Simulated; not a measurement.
# TaH: from a guess to a relaxed structure

Where does this trial cell of TaH go when cell and atoms are let free?

Computed with an electronic-structure code (DFT PBE, scalar-relativistic, plane waves, PAW, unless a step's input says otherwise).

### 1 The starting structure

The structure is tetragonal, space group P4/mbm (No. 127). The conventional cell has a = 5.391 Å, b = 5.391 Å, c = 4.132 Å, α = 90.00°, β = 90.00°, γ = 90.00°. Ta (site symmetry m2m) is surrounded by 2 H at 2.11 Å and 1 Ta at 2.17 Å. Around H (site symmetry m2m) lie 2 Ta at 2.11 Å.

Coordinates:

```cif
data_structure
_symmetry_space_group_name_H-M 'P4/mbm'
_symmetry_Int_Tables_number 127
_cell_length_a 5.3912
_cell_length_b 5.3912
_cell_length_c 4.1325
_cell_angle_alpha 90.000
_cell_angle_beta 90.000
_cell_angle_gamma 90.000
_cell_volume 120.11
loop_
_atom_site_label
_atom_site_type_symbol
_atom_site_symmetry_multiplicity
_atom_site_Wyckoff_symbol
_atom_site_fract_x
_atom_site_fract_y
_atom_site_fract_z
_atom_site_occupancy
Ta1 Ta 4 h 0.35781 0.85781 0.50000 1
H1 H 4 g 0.69748 0.19748 0.00000 1
```

A structure generator made this guess: random cell by space group and Wyckoff sites (P4/mbm, No. 127). Its size is a rough estimate.

### 2 The guess as it stands, on a coarse mesh

Contents of input.yaml:

```yaml
crystal:
  lattice:
    - [5.39120329, 0.0, 0.0]
    - [0.0, 5.39120329, 0.0]
    - [0.0, 0.0, 4.13246566]
  atoms:
    - { symbol: Ta, position: [0.35780911, 0.85780911, 0.5] }
    - { symbol: Ta, position: [0.64219089, 0.14219089, 0.5] }
    - { symbol: Ta, position: [0.14219089, 0.35780911, 0.5] }
    - { symbol: Ta, position: [0.85780911, 0.64219089, 0.5] }
    - { symbol: H, position: [0.69748263, 0.19748263, 0.0] }
    - { symbol: H, position: [0.30251737, 0.80251737, 0.0] }
    - { symbol: H, position: [0.80251737, 0.69748263, 0.0] }
    - { symbol: H, position: [0.19748263, 0.30251737, 0.0] }
basis:
  ecutwfc: 420
kpoints:
  mp_grid: { grid: [4, 4, 4] }
hamiltonian:
  xc: pbe
scf:
  occupations: { method: gaussian, width: 0.1 }
  lower_state_search: "off"
output:
  forces: true
  stress: true
  eigenvalues: true
```

Command:

```console
$ dft run input.yaml --threads 1 --pin off --max-ram 2560MiB --backend cpu --events-out ev --progress --plain --runs-dir out
```

Log, cut to the lines that bear on the results:

```text
[...]
SCF converged after 7 iterations
Free energy (F): -39782.449557 eV
[...]
E sigma→0 (E₀):  -39782.436866 eV
Entropy (-TS):   -0.025383 eV (-3.173 meV/atom)
Fermi energy:    10.332884 eV
[...]
--- Forces (eV/Å), atoms counted from 1 ---
  atom   1  Ta    -4.63578389    -4.63578389     0.00000000
  atom   2  Ta     4.63578389     4.63578389     0.00000000
  atom   3  Ta     4.63578389    -4.63578389     0.00000000
  atom   4  Ta    -4.63578389     4.63578389     0.00000000
  atom   5  H     -0.27969499    -0.27969499     0.00000000
  atom   6  H      0.27969499     0.27969499     0.00000000
  atom   7  H      0.27969499    -0.27969499     0.00000000
  atom   8  H     -0.27969499     0.27969499     0.00000000
[...]
--- Stress (GPa, compression-positive) ---
       14.767815       0.000000       0.000000
        0.000000      14.767815       0.000000
        0.000000       0.000000     -25.074483
  P = ⅓ Tr σ = 1.4870 GPa (14.870 kbar)
--- Band table (eV; the first three rows and the last of 18) ---
[...]
```

Wall time 3.1 s (1 thread of Intel Xeon at 2.60GHz (Ice Lake), shared host); peak memory 0.43 GiB.

The probe gives pressure 1.5 GPa, largest force 6.56 eV/Å, gap on this mesh none (metal). A cheap, loose relaxation comes first.

(Part 1 of 3 ends here.)
